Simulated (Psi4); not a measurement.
# SiN2H5OF (SMILES N[Si](N)(O)F), step by step

We compute a structure relaxation (singlet SiN2H5OF, CAM-B3LYP/def2-SVPD), then the energy (doublet SiN2H5OF+, UCAM-B3LYP/def2-SVPD), then a single-point energy (doublet SiN2H5OF−, UCAM-B3LYP/def2-SVPD) of FH5N2OSi. 

Program for the calculation: Psi4 1.11.

### 1 The structure to begin with

SiN2H5OF has 10 atoms, charge 0, and is taken as a singlet. SMILES: `N[Si](N)(O)F`. The shape is that of a PBE0-D4/def2-TZVP optimisation. This is one conformer, not always the lowest. The run starts from this shape.

Bond lengths: N1–Si2 1.685 Å, Si2–N3 1.695 Å, Si2–O4 1.637 Å, Si2–F5 1.605 Å, N1–H6 1.004 Å, N1–H7 1.005 Å, N3–H8 1.005 Å, N3–H9 1.005 Å, O4–H10 0.958 Å. Some angles: N1–Si2–N3 109.0°, N1–Si2–O4 103.8°, N1–Si2–F5 116.8°, N3–Si2–O4 119.6°, N3–Si2–F5 102.6°, O4–Si2–F5 105.7°, Si2–N1–H6 122.0°, Si2–N1–H7 121.9°, Si2–N3–H8 121.3°, Si2–N3–H9 121.7°.

### 2 A geometry optimisation at CAM-B3LYP/def2-SVPD (density fitting) (run 1)

job.py

```python
import psi4

psi4.set_memory('1600 MB')
psi4.set_num_threads(1)
psi4.core.set_output_file('output.dat', False)

molecule = psi4.geometry("""
0 1
N
Si 1 1.684714
N 2 1.694587 1 108.97738
O 2 1.637313 1 103.83007 3 -128.4575
F 2 1.604587 4 105.67545 1 123.4828
H 1 1.00423 2 121.97937 5 74.38497
H 1 1.004941 6 113.33737 2 161.39036
H 3 1.005346 2 121.26119 5 23.79796
H 3 1.005229 8 112.53158 2 -156.53007
H 4 0.957615 2 116.76788 5 -31.74214
symmetry c1
""")

psi4.set_options({
    'reference': 'rks',
})

e = psi4.optimize('cam-b3lyp/def2-SVPD', molecule=molecule)
print('E =', round(e, 9))
print(molecule.to_string(dtype='xyz', units='Angstrom'))
```

Launch:

```console
$ python job.py
```

output.dat:

```text
gradient() will perform analytic gradient computation.

   => Loading Basis Set <=

    Name: DEF2-SVPD
    Role: ORBITAL
    Keyword: BASIS

         ---------------------------------------------------------
                                   SCF
                              RKS Reference
                        1 Threads,   1525 MiB Core
         ---------------------------------------------------------

  ==> Geometry <==

    Molecular point group: c1
    Full point group: C1

    Geometry (in Angstrom), charge = 0, multiplicity = 1:

       Center              X                  Y                   Z               Mass
    ------------   -----------------  -----------------  -----------------  -----------------
         N           -0.035183989178    -0.027124132593    -1.712236578641    14.003074004430
         SI          -0.035183989178    -0.027124132593    -0.027522578641    27.976926534650
         N           -0.035183989178    -1.629605303158     0.523548377365    14.003074004430
[... 6 lines of this table left out ...]
         H           -1.239933546528     1.387266453073     1.220758055885     1.007825032230

  Running in c1 symmetry.

  Rotational constants: A =      0.13658  B =      0.13106  C =      0.11501 [cm^-1]
  Rotational constants: A =   4094.47892  B =   3929.05066  C =   3448.04892 [MHz]
  Nuclear repulsion =  266.084710569639128

  Charge       = 0
  Multiplicity = 1
  Electrons    = 50
  Nalpha       = 25
  Nbeta        = 25

  ==> Algorithm <==

  SCF Algorithm Type is DF.
  DIIS enabled.
  MOM disabled.
  Fractional occupation disabled.
  Guess Type is SAD.
  Energy threshold   = 1.00e-08
  Density threshold  = 1.00e-08
  Integral threshold = 1.00e-12

  ==> Primary Basis <==

  Basis Set: DEF2-SVPD
    Blend: DEF2-SVPD
    Number of shells: 64
    Number of basis functions: 150
    Number of Cartesian functions: 160
    Spherical Harmonics?: true
    Max angular momentum: 2

  ==> DFT Potential <==

   => LibXC <=

    Version 7.1.2

   => Composite Functional: CAM-B3LYP <=

    CAM-B3LYP Hyb-GGA Exchange-Correlation Functional

    Deriv               =              1
    GGA                 =           TRUE
    Meta                =          FALSE

    Exchange Hybrid     =           TRUE
    MP2 Hybrid          =          FALSE

   => Exchange Functionals <=

    0.3500         Becke 88 [omega = 0.3300]
    0.4600   Short-range recipe for B88 functional - erf [omega = 0.3300]

   => Exact (HF) Exchange <=

    0.4600            HF,LR [omega = 0.3300]
    0.1900               HF

   => Correlation Functionals <=

    0.1900   Vosko, Wilk & Nusair (VWN5)
    0.8100   Lee, Yang & Parr

   => LibXC Density Thresholds  <==

    XC_HYB_GGA_XC_CAM_B3LYP:  1.00E-14

   => Molecular Quadrature <=

    Radial Scheme          =       TREUTLER
    Pruning Scheme         =           NONE
    Nuclear Scheme         =       TREUTLER

    Blocking Scheme        =         OCTREE
    BS radius alpha        =              1
    Pruning alpha          =              1
    Radial Points          =             75
    Spherical Points       =            302
    Total Points           =         216571
    Total Blocks           =           1688
    Max Points             =            256
    Max Functions          =            148
    Weights Tolerance      =       1.00E-15

   => Loading Basis Set <=

    Name: (DEF2-SVPD AUX)
    Role: JKFIT
    Keyword: DF_BASIS_SCF

  ==> Integral Setup <==

  DFHelper Memory: AOs need 0.270 GiB; user supplied 0.345 GiB.
  SCF_SUBTYPE=INCORE selected. In-core MEM_DF algorithm will be used.
  Using in-core AOs.

  ==> MemDFJK: Density-Fitted J/K Matrices <==

    J tasked:                   Yes
    K tasked:                   Yes
    wK tasked:                  Yes
    Omega:                3.300E-01
    Memory [MiB]:               352
    Algorithm:                 Core
    Schwarz Cutoff:           1E-12
    Mask sparsity (%):       0.3200
    Fitting Condition:        1E-10

   => Auxiliary Basis Set <=

  Basis Set: (DEF2-SVPD AUX)
    Blend: DEF2-UNIVERSAL-JKFIT
    Number of shells: 168
    Number of basis functions: 526
    Number of Cartesian functions: 627
    Spherical Harmonics?: true
    Max angular momentum: 4

  Cached 100.0% of DFT collocation blocks in 0.773 [GiB].

  Minimum eigenvalue in the overlap matrix is 1.2703233176E-04.
  Reciprocal condition number of the overlap matrix is 1.3747510417E-05.
    Using symmetric orthogonalization.

  ==> Pre-Iterations <==

  SCF Guess: Superposition of Atomic Densities via on-the-fly atomic UHF (no occupation information).

   -------------------------
    Irrep   Nso     Nmo
   -------------------------
     A        150     150
   -------------------------
    Total     150     150
   -------------------------

  ==> Iterations <==

                           Total Energy        Delta E     RMS |[F,P]|

   @DF-RKS iter SAD:  -576.20086462899383   -5.76201e+02   0.00000e+00
[... 4 lines left out ...]
   @DF-RKS iter   5:  -576.89677392371175   -9.22321e-04   2.06647e-05 DIIS
[... 4 lines left out ...]
   @DF-RKS iter  10:  -576.89677917789550   -1.48475e-10   2.61682e-08 DIIS
[... 38 lines left out ...]
    Nuclear Repulsion Energy =            266.0847105696391282
[... 4 lines left out ...]
    VV10 Nonlocal Energy =                  0.0000000000000000
[... 92 lines left out ...]
    Weights Tolerance      =       1.00E-15
[... 139 lines left out ...]
    Weights Tolerance      =       1.00E-15
[... 62 lines left out ...]
   @DF-RKS iter   3:  -576.89814551115717   -1.89909e-04   2.56670e-05 DIIS
[... 4 lines left out ...]
   @DF-RKS iter   8:  -576.89815135085883   -8.06040e-11   4.57316e-08 DIIS
[... 15 lines left out ...]
  @DF-RKS Final Energy:  -576.89815135087974
[... 7 lines left out ...]
    Empirical Dispersion Energy =           0.0000000000000000
[... 18 lines left out ...]
 Dipole Z            :          2.1817547           -2.1997379           -0.0179832
[... 99 lines left out ...]
	  Convergence Criteria     1.00e-06 *    3.00e-04 *             o    1.20e-03 *             o
[... 95 lines left out ...]
   @DF-RKS iter   2:  -576.89825101947963   -8.62835e-06   2.07485e-05 DIIS
[... 4 lines left out ...]
   @DF-RKS iter   7:  -576.89825510476237   -2.58410e-10   3.99535e-08 DIIS
[... 15 lines left out ...]
  @DF-RKS Final Energy:  -576.89825510478863
[... 7 lines left out ...]
    Empirical Dispersion Energy =           0.0000000000000000
[... 18 lines left out ...]
 Dipole Z            :          2.1708414           -2.2046816           -0.0338402
[... 99 lines left out ...]
	  Convergence Criteria     1.00e-06 *    3.00e-04 *             o    1.20e-03 *             o
[... 107 lines left out ...]
   @DF-RKS iter   2:  -576.89828105388563   -3.86725e-06   1.25279e-05 DIIS
[... 4 lines left out ...]
   @DF-RKS iter   7:  -576.89828252381005   -1.77920e-10   2.90688e-08 DIIS
[... 18 lines left out ...]
    Nuclear Repulsion Energy =            263.1510260148050406
[... 4 lines left out ...]
    VV10 Nonlocal Energy =                  0.0000000000000000
[... 60 lines left out ...]
    Weights Tolerance      =       1.00E-15
[... 128 lines left out ...]
    Weights Tolerance      =       1.00E-15
[... 36 lines left out ...]
   @DF-RKS iter   3:  -576.89829698727294   -2.30508e-06   6.06000e-06 DIIS
[... 4 lines left out ...]
   @DF-RKS iter   8:  -576.89829736538809   -2.22826e-11   1.65813e-08 DIIS
[... 18 lines left out ...]
    Nuclear Repulsion Energy =            263.1930010331400922
[... 4 lines left out ...]
    VV10 Nonlocal Energy =                  0.0000000000000000
[... 60 lines left out ...]
    Weights Tolerance      =       1.00E-15
[... 128 lines left out ...]
    Weights Tolerance      =       1.00E-15
[... 42 lines left out ...]
   @DF-RKS iter   3:  -576.89830864584701   -4.01711e-06   7.58406e-06 DIIS
[... 4 lines left out ...]
   @DF-RKS iter   8:  -576.89830923569400   -2.88765e-11   1.25605e-08 DIIS
[... 18 lines left out ...]
    Nuclear Repulsion Energy =            263.2047864434359212
[... 4 lines left out ...]
    VV10 Nonlocal Energy =                  0.0000000000000000
[... 60 lines left out ...]
    Weights Tolerance      =       1.00E-15
[... 128 lines left out ...]
    Weights Tolerance      =       1.00E-15
[... 24 lines left out ...]
   @DF-RKS iter   3:  -576.89831290149334   -1.67856e-06   6.25815e-06 DIIS
[... 4 lines left out ...]
   @DF-RKS iter   8:  -576.89831329625633   -1.98952e-11   7.66681e-09 DIIS
[... 18 lines left out ...]
    One-Electron Energy =               -1320.0173657999011994
[... 4 lines left out ...]
    Total Energy =                       -576.8983132962563332
[... 107 lines left out ...]
	                                 ==> Convergence Check <==
[... 100 lines left out ...]
                           Total Energy        Delta E     RMS |[F,P]|
[... 5 lines left out ...]
   @DF-RKS iter   4:  -576.89831415606568   -7.73285e-08   8.31932e-07 DIIS
[... 4 lines left out ...]
  Energy and wave function converged.
[... 18 lines left out ...]
    Virtual:

      26A      0.027726    27A      0.068604    28A      0.077485
      29A      0.111276    30A      0.118252    31A      0.125459
      32A      0.145598    33A      0.148427    34A      0.155828
[... 38 lines of this table left out ...]
     149A      3.671303   150A      3.950353

    Final Occupation by Irrep:
              A
    DOCC [    25 ]
    NA   [    25 ]
    NB   [    25 ]

  @DF-RKS Final Energy:  -576.89831416478387

   => Energetics <=

    Nuclear Repulsion Energy =            263.1844965190679773
    One-Electron Energy =               -1320.0053774158070610
    Two-Electron Energy =                 521.4147130888027277
    DFT Exchange-Correlation Energy =     -41.4921463568475843
    Empirical Dispersion Energy =           0.0000000000000000
    VV10 Nonlocal Energy =                  0.0000000000000000
    Total Energy =                       -576.8983141647838693

Computation Completed

Properties will be evaluated at   0.000000,   0.000000,   0.000000 [a0]

Properties computed using the SCF density matrix

 Multipole Moments:

 ------------------------------------------------------------------------------------
     Multipole            Electronic (a.u.)      Nuclear  (a.u.)        Total (a.u.)
 ------------------------------------------------------------------------------------

 L = 1.  Multiply by 2.5417464519 to convert [e a0] to [Debye]
 Dipole X            :          2.3013509           -2.5509131           -0.2495622
 Dipole Y            :          2.6383008           -3.1928267           -0.5545260
 Dipole Z            :          2.1686769           -2.2250334           -0.0563564
 Magnitude           :                                                    0.6107015

 ------------------------------------------------------------------------------------

	total time  =         13 seconds =       0.22 minutes

         ------------------------------------------------------------
                                   SCF GRAD
         ------------------------------------------------------------

  ==> Geometry <==

    Molecular point group: c1
    Full point group: C1

    Geometry (in Angstrom), charge = 0, multiplicity = 1:

       Center              X                  Y                   Z               Mass
    ------------   -----------------  -----------------  -----------------  -----------------
         N           -0.039934288914    -0.035834758510    -1.728584389128    14.003074004430
         SI          -0.039934288914    -0.035834758510    -0.033596041517    27.976926534650
         N           -0.039934288914    -1.633555483033     0.556838122519    14.003074004430
[... 6 lines of this table left out ...]
         H           -1.320596483896     1.366917935341     1.234029644311     1.007825032230

  Nuclear repulsion =  263.184496519067977

   => Molecular Quadrature <=

    Radial Scheme          =       TREUTLER
    Pruning Scheme         =           NONE
    Nuclear Scheme         =       TREUTLER

    Blocking Scheme        =         OCTREE
    BS radius alpha        =              1
    Pruning alpha          =              1
    Radial Points          =             75
    Spherical Points       =            302
    Total Points           =         216753
    Total Blocks           =           1684
    Max Points             =            256
    Max Functions          =            148
    Weights Tolerance      =       1.00E-15

  -Total Gradient:
     Atom            X                  Y                   Z
    ------   -----------------  -----------------  -----------------
       1        0.000123065576     0.000001898711     0.000009394379
       2        0.000233701292     0.000142817873     0.000124769106
       3       -0.000148721246    -0.000088686702    -0.000044248689
[... 6 lines of this table left out ...]
      10        0.000071443228     0.000054438667     0.000029534688

	total time  =          7 seconds =       0.12 minutes

    			-----------------------------------------

    			 OPTKING 3.0: for geometry optimizations

    			        with contributions from

    			-----------------------------------------

	                            ===> Fragment 1 <==

	 Z (Atomic Numbers)          Masses                          Geom
	       7.000000            14.003074         -0.07546487 -0.06771788 -3.26655108
	      14.000000            27.976927         -0.07546487 -0.06771788 -0.06348732
	       7.000000            14.003074         -0.07546487 -3.08697247  1.05227155
[... 6 lines of this table left out ...]
	       1.000000             1.007825         -2.49556568  2.58310053  2.33197806

	 - Coordinate -           - BOHR/RAD -       - ANG/DEG -
	 R(1,2)           =         3.203064           1.694988
	 R(1,6)           =         1.906816           1.009043
	 R(1,7)           =         1.908591           1.009983
[... 33 lines of this table left out ...]
	 D(5,2,4,10)      =        -0.661275         -37.888260

	        --- Internal Coordinate Step in ANG or DEG, aJ/ANG or AJ/DEG ---
	-------------------------------------------------------------------------------
	           Coordinate      Previous         Force          Change          New
	           ----------      --------        ------          ------        ------
	               R(1,2)       1.69499       -0.00053       -0.00004       1.69495
	               R(1,6)       1.00904        0.00001        0.00000       1.00904
	               R(1,7)       1.00998       -0.00017       -0.00003       1.00995
[... 33 lines of this table left out ...]
	          D(5,2,4,10)     -37.88826       -0.00001       -1.31152     -39.19978
	-------------------------------------------------------------------------------

	                                 ==> Convergence Check <==

	Measures of convergence in internal coordinates in au.

	Criteria marked as inactive (o), active & met (*), and active & unmet ( ).

	----------------------------------------------------------------------------------------------
	   Step    Total Energy     Delta E     Max Force     RMS Force      Max Disp      RMS Disp
	----------------------------------------------------------------------------------------------
	  Convergence Criteria     1.00e-06 *    3.00e-04 *             o    1.20e-03 *             o
	----------------------------------------------------------------------------------------------
	     8    -576.89831416   -8.69e-07 *    1.78e-04 *    6.04e-05 o    2.29e-02      7.77e-03 o  ~
	----------------------------------------------------------------------------------------------

Next Geometry in Ang
	Fragment 1 (Ang)

	    N  -0.0395472842  -0.0358369954  -1.7295575747
	   Si  -0.0377165521  -0.0353250284  -0.0346106969
	    N  -0.0425191567  -1.6313416061   0.5598661505
[... 6 lines of this table left out ...]
	    H  -1.3283447178   1.3565737162   1.2363274016

    Final optimized geometry and variables:
    Molecular point group: c1
    Full point group: C1

    Geometry (in Angstrom), charge = 0, multiplicity = 1:

    N
    SI            1    1.694988
    N             2    1.703327      1  110.281681
    O             2    1.656203      1  103.554995      3 -129.259249
    F             2    1.639012      4  105.008299      1  122.915225
[... 4 lines of this table left out ...]
    H             4    0.960170      2  119.161396      5  -37.888260

[set-up sections that repeat, and orbital energies of the middle runs, are left out above]
```

On the terminal:

```text
Some dependencies such as QCElemental have not yet finished migration to pydantic v2. If issues are encountered please downgrade pydantic or upgrade QCElemental as appropriate
	Previous geometry is closer to target in internal coordinates, so using that one.

	Best geometry has RMS(Delta(q)) = 5.52e-05

Optimizer: Optimization complete!
E = -576.898314165
10
0 1 FH5N2OSi
N                    -0.039934288914    -0.035834758510    -1.728584389128
Si                   -0.039934288914    -0.035834758510    -0.033596041517
N                    -0.039934288914    -1.633555483033     0.556838122519
O                    -1.286596120268     0.983066314673     0.354582403544
F                     1.276681672739     0.604469245470     0.703217064082
H                     0.508853535249    -0.683556515631    -2.273980507749
H                    -0.386594787261     0.747365553437    -2.263830791271
H                     0.460668269118    -1.900728259188     1.392175187530
H                    -0.691421611961    -2.336905272338     0.241125143850
H                    -1.320596483896     1.366917935341     1.234029644311
```

Wall time 3 min (1 thread of Intel Xeon Platinum 8259CL at 2.50GHz (Skylake/Cascade Lake), shared host); peak memory 1.4 GiB.

The path in brief:

```csv
step,energy from the first frame kept (eV),largest force (eV/Å)
0,0.0000,1.1618
1,-0.0373,0.4179
2,-0.0402,0.1280
3,-0.0409,0.0397
4,-0.0413,0.0623
5,-0.0416,0.0416
6,-0.0417,0.0131
7,-0.0418,0.0155
```

After the run. Bond lengths: N1–Si2 1.695 Å, Si2–N3 1.703 Å, Si2–O4 1.656 Å, Si2–F5 1.639 Å, N1–H6 1.009 Å, N1–H7 1.010 Å, N3–H8 1.010 Å, N3–H9 1.009 Å, O4–H10 0.960 Å. Some angles: N1–Si2–N3 110.3°, N1–Si2–O4 103.6°, N1–Si2–F5 116.7°, N3–Si2–O4 119.7°, N3–Si2–F5 102.2°, O4–Si2–F5 105.0°, Si2–N1–H6 122.7°, Si2–N1–H7 122.0°, Si2–N3–H8 122.3°, Si2–N3–H9 123.0°.

(Part 1 of 2 ends here.)
